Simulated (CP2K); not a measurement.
# A workflow on C11H24 (undecane)

We compute a geometry optimisation (GFN2-xTB), then molecular dynamics (GFN2-xTB) of C11H24 (undecane). 

Program for the calculation: CP2K 2026.2.

## 1. The molecule

C11H24 has 35 atoms, charge 0, and is taken as a singlet. SMILES: `CCCCCCCCCCC`. Geometry: relaxed at GFN2-xTB. This is one conformer, not always the lowest. The run starts from this shape.

Some bond lengths: C1–C2 1.524 Å, C2–C3 1.527 Å, C3–C4 1.527 Å, C4–C5 1.529 Å, C5–C6 1.530 Å, C6–C7 1.529 Å, C7–C8 1.527 Å, C8–C9 1.527 Å, C9–C10 1.529 Å, C10–C11 1.524 Å, C1–H12 1.088 Å, C1–H13 1.088 Å, C1–H14 1.088 Å, C2–H15 1.093 Å, C2–H16 1.093 Å, C3–H17 1.093 Å. Some angles: C1–C2–C3 111.9°, C2–C3–C4 111.8°, C3–C4–C5 113.5°, C4–C5–C6 115.0°, C5–C6–C7 115.1°, C6–C7–C8 113.5°, C7–C8–C9 111.5°, C8–C9–C10 113.4°, C9–C10–C11 113.2°, C1–C2–H15 109.4°.

## 2. A geometry optimisation at GFN2-xTB (run 1)

Input file mol.inp:

```
&global
  project mol
  run_type GEO_OPT
  print_level LOW
&end global

&force_eval
  method QS
  &dft
    charge 0
    multiplicity 1
    ! Quickstep
    &qs
      method XTB
      eps_default 1.0E-10
      &xtb
        gfn_type TBLITE
        &tblite
          method GFN2
        &end tblite
        check_atomic_charges F
      &end xtb
    &end qs
    ! cluster boundary conditions
    &poisson
      periodic NONE
      poisson_solver ANALYTIC
    &end poisson
    &scf
      scf_guess ATOMIC
      eps_scf 1.0E-06
      max_scf 150
      added_mos 4
      &diagonalization
        algorithm STANDARD
      &end diagonalization
      &mixing
        method DIRECT_P_MIXING
        alpha 0.4
      &end mixing
    &end scf
    &print
      &moments
        periodic F
        reference COM
        max_moment 1
      &end moments
      &mulliken OFF
      &end mulliken
      &hirshfeld OFF
      &end hirshfeld
    &end print
  &end dft
  &subsys
    ! vacuum box
    &cell
      abc [angstrom] 14.1 15.6 20.6
      periodic NONE
    &end cell
    &coord
      SCALED T
      C    0.45380284   0.38320481   0.27913301
      C    0.51562695   0.39025994   0.33955291
      C    0.51207589   0.47999968   0.36906262
      C    0.57309716   0.48667468   0.43007476
      C    0.57966596   0.57772853   0.45720583
      C    0.48501206   0.61733878   0.47776214
      C    0.42935319   0.56590801   0.52817767
      C    0.48216596   0.55430929   0.59231068
      C    0.41978298   0.51090288   0.64323204
      C    0.46798156   0.50162917   0.70936068
      C    0.54990851   0.43788494   0.70899175
      H    0.47715319   0.42844327   0.24225049
      H    0.38015177   0.39717083   0.29081165
      H    0.45748298   0.31892532   0.25883981
      H    0.49181773   0.34362660   0.37562476
      H    0.58888156   0.37451122   0.32703447
      H    0.53686879   0.52655160   0.33323495
      H    0.43856170   0.49555481   0.38072718
      H    0.54532270   0.44345673   0.46714466
      H    0.64488369   0.46504968   0.41843883
      H    0.62786525   0.57736699   0.49869951
      H    0.61120993   0.61918429   0.42025680
      H    0.49938511   0.68107468   0.49752379
      H    0.44047021   0.62596891   0.43489563
      H    0.41111773   0.50310545   0.50846553
      H    0.36275745   0.59957019   0.53765680
      H    0.54550284   0.51574455   0.58418495
      H    0.50463262   0.61697083   0.61036796
      H    0.35511631   0.54870994   0.64935049
      H    0.39880780   0.44754904   0.62573350
      H    0.49378369   0.56426186   0.72520194
      H    0.41513191   0.48024840   0.74463010
      H    0.57824326   0.43005801   0.75774951
      H    0.52598936   0.37558814   0.69178592
      H    0.60708014   0.45973173   0.67771990
    &end coord
  &end subsys
&end force_eval

&motion
  &geo_opt
    optimizer BFGS
    max_iter 100
    max_force 4.5E-04
    rms_force 3.0E-04
  &end geo_opt
  ! extra output
  &print
    &trajectory
      &each
        geo_opt 1
      &end each
    &end trajectory
    &forces ON
      &each
        geo_opt 1
      &end each
    &end forces
    &restart OFF
    &end restart
    &restart_history OFF
    &end restart_history
  &end print
&end motion
```

Command:

```console
OMP_NUM_THREADS=1 cp2k.psmp -i mol.inp > mol.out 2>&1
```

What it wrote:

```text
CP2K| version string:                                       CP2K version 2026.2
[...]
 GLOBAL| Method name                                                        CP2K
[...]
 GLOBAL| Run type                                                        GEO_OPT
[...]
                             - Atoms:                                         35
[...]
                             - Spherical basis functions:                     68
[...]
 Number of electrons:                                                         68
[...]
  *** SCF run converged in    10 steps ***
[...]
 ENERGY| Total FORCE_EVAL ( QS ) energy [hartree]            -35.812490385942617
[...]
 OPT| Step number                                                              0
[...]
 OPT| Total energy [hartree]                                      -35.8124903859
[...]
 OPT| Step number                                                              1
[...]
 OPT| Total energy [hartree]                                      -35.8124907068
[...]
 ***                    GEOMETRY OPTIMIZATION COMPLETED                      ***
[...]
  *** SCF run converged in     1 steps ***
[...]
  Fermi energy:                                                 0.03066668134299
[...]
 TB_DIPOLE| Moment [Debye]          0.01649370      -0.01525232      -0.00651300
 TB_DIPOLE| Derivative [a.u.]       0.00000000       0.00000000       0.00000000
 ENERGY| Total FORCE_EVAL ( QS ) energy [hartree]            -35.812490706821876
[...]
```

Run time: 1.1 s. Hardware: 1 thread of Intel Xeon 6975P-C (Granite Rapids), shared host; peak memory 0.19 GiB.

## 3. A short trajectory at GFN2-xTB (LANGEVIN dynamics) (run 2)

Input file molecule.inp:

```
&GLOBAL
  PROJECT_NAME molecule
  RUN_TYPE MD
  PRINT_LEVEL LOW
  SEED 5918
&END GLOBAL

&MOTION
  &MD
    ENSEMBLE LANGEVIN
    STEPS 50
    TIMESTEP 1
    TEMPERATURE 500
    &LANGEVIN
      GAMMA 0.01
    &END LANGEVIN
  &END MD
  &PRINT
    &TRAJECTORY
      &EACH
        MD 1
      &END EACH
    &END TRAJECTORY
    &FORCES ON
      &EACH
        MD 1
      &END EACH
    &END FORCES
    &RESTART OFF
    &END RESTART
    &RESTART_HISTORY OFF
    &END RESTART_HISTORY
  &END PRINT
&END MOTION

&FORCE_EVAL
  METHOD Quickstep
  &DFT
    CHARGE 0
    MULTIPLICITY 1
    &QS
      METHOD XTB
      EPS_DEFAULT 1.0E-10
      &XTB
        GFN_TYPE TBLITE
        &TBLITE
          METHOD GFN2
        &END TBLITE
        CHECK_ATOMIC_CHARGES F
      &END XTB
    &END QS
    &POISSON
      PERIODIC NONE
      POISSON_SOLVER ANALYTIC
    &END POISSON
    &SCF
      SCF_GUESS ATOMIC
      EPS_SCF 1.0E-06
      MAX_SCF 150
      ADDED_MOS 4
      &DIAGONALIZATION
        ALGORITHM STANDARD
      &END DIAGONALIZATION
      &MIXING
        METHOD DIRECT_P_MIXING
        ALPHA 0.4
      &END MIXING
    &END SCF
    &PRINT
      &MOMENTS
        PERIODIC F
        REFERENCE COM
        MAX_MOMENT 1
      &END MOMENTS
      &MULLIKEN OFF
      &END MULLIKEN
      &HIRSHFELD OFF
      &END HIRSHFELD
    &END PRINT
  &END DFT
  &SUBSYS
    &CELL
      ABC [angstrom] 14.1 15.6 20.6
      PERIODIC NONE
    &END CELL
    &COORD
      SCALED T
      C    0.45380390   0.38319926   0.27911862
      C    0.51563206   0.39025683   0.33954439
      C    0.51207674   0.47999138   0.36906007
      C    0.57310787   0.48667010   0.43006959
      C    0.57968546   0.57772548   0.45720061
      C    0.48502929   0.61733151   0.47777357
      C    0.42934241   0.56588856   0.52817502
      C    0.48217326   0.55431792   0.59229609
      C    0.41978333   0.51091574   0.64322051
      C    0.46798723   0.50161535   0.70934313
      C    0.54993177   0.43788330   0.70899449
      H    0.47716610   0.42844779   0.24224595
      H    0.38015674   0.39717298   0.29080896
      H    0.45748801   0.31891574   0.25883182
      H    0.49182128   0.34362894   0.37561973
      H    0.58889121   0.37451029   0.32702590
      H    0.53688447   0.52653362   0.33322837
      H    0.43856284   0.49556022   0.38071711
      H    0.54532305   0.44345356   0.46713745
      H    0.64489759   0.46504747   0.41843600
      H    0.62786780   0.57735849   0.49869998
      H    0.61121667   0.61918542   0.42024867
      H    0.49939050   0.68108426   0.49750847
      H    0.44048702   0.62597189   0.43490774
      H    0.41109028   0.50309106   0.50845653
      H    0.36275099   0.59957394   0.53764745
      H    0.54551752   0.51574875   0.58418444
      H    0.50464035   0.61697304   0.61037595
      H    0.35510241   0.54870522   0.64933900
      H    0.39881454   0.44754721   0.62573886
      H    0.49379121   0.56424817   0.72518823
      H    0.41515014   0.48024888   0.74462600
      H    0.57825723   0.43005228   0.75775405
      H    0.52599199   0.37559612   0.69177697
      H    0.60708851   0.45973798   0.67770740
    &END COORD
  &END SUBSYS
&END FORCE_EVAL
```

Command:

```console
OMP_NUM_THREADS=1 cp2k.psmp -i molecule.inp > molecule.out 2>&1
```

What it wrote:

```text
CP2K| version string:                                       CP2K version 2026.2
[...]
 GLOBAL| Method name                                                        CP2K
[...]
 GLOBAL| Run type                                                             MD
[...]
                             - Atoms:                                         35
[...]
                             - Spherical basis functions:                     68
[...]
 Number of electrons:                                                         68
[...]
  *** SCF run converged in    10 steps ***
[...]
 ENERGY| Total FORCE_EVAL ( QS ) energy [hartree]            -35.812490706853417
[...]
 MD| Step number                                                               1
[...]
  *** SCF run converged in    10 steps ***
[...]
  Fermi energy:                                                 0.01293705739523
[...]
 TB_DIPOLE| Moment [Debye]         -0.10255943      -0.13325252       0.18323107
 TB_DIPOLE| Derivative [a.u.]       0.00025967       0.00021112       0.00011543
 ENERGY| Total FORCE_EVAL ( QS ) energy [hartree]            -35.757683922774056
[...]
 MD| Temperature [K]                             462.799910           368.832393
[...]
```

Run time: 6.3 s. Hardware: 1 thread of Intel Xeon 6975P-C (Granite Rapids), shared host; peak memory 0.19 GiB.

Step by step:

```
step  potential energy change (eV)  largest force (eV/Å)  temperature (K)
   0                        0.0000                0.0081              500
   3                        0.9810                2.3805              301
   6                        1.2988                2.7503              245
   9                        1.3346                2.9242              270
  12                        0.6915                2.0671              447
  15                        1.3374                3.1615              335
  18                        1.7658                3.2224              277
  21                        1.6820                3.5860              313
  24                        1.3945                2.5157              367
  27                        1.3293                3.5936              380
  30                        1.5410                3.6992              368
  33                        1.3741                3.6241              421
  36                        1.6914                2.8880              350
  39                        1.2644                2.4385              472
  42                        1.5590                3.0924              444
  45                        1.5086                3.1739              460
  48                        1.8177                2.6478              394
  50                        1.4914                3.6816              463
```

## 4. Results

```
                                                  quantity         value
                  run 1, GFN2-xTB: total energy at the end  -35.81249 Eh
run 1, GFN2-xTB: dipole moment (from atomic charges alone)        0.02 D
       run 2, GFN2-xTB: potential energy of the last frame  -35.75768 Eh
```

What this shows: The optimisation (run 1, GFN2-xTB) took 1 steps and changed the energy by -0.000 eV. The run spans only 50 fs, so it is not equilibrated: the temperature averages 411 K over its second half, against 500 K at the start.
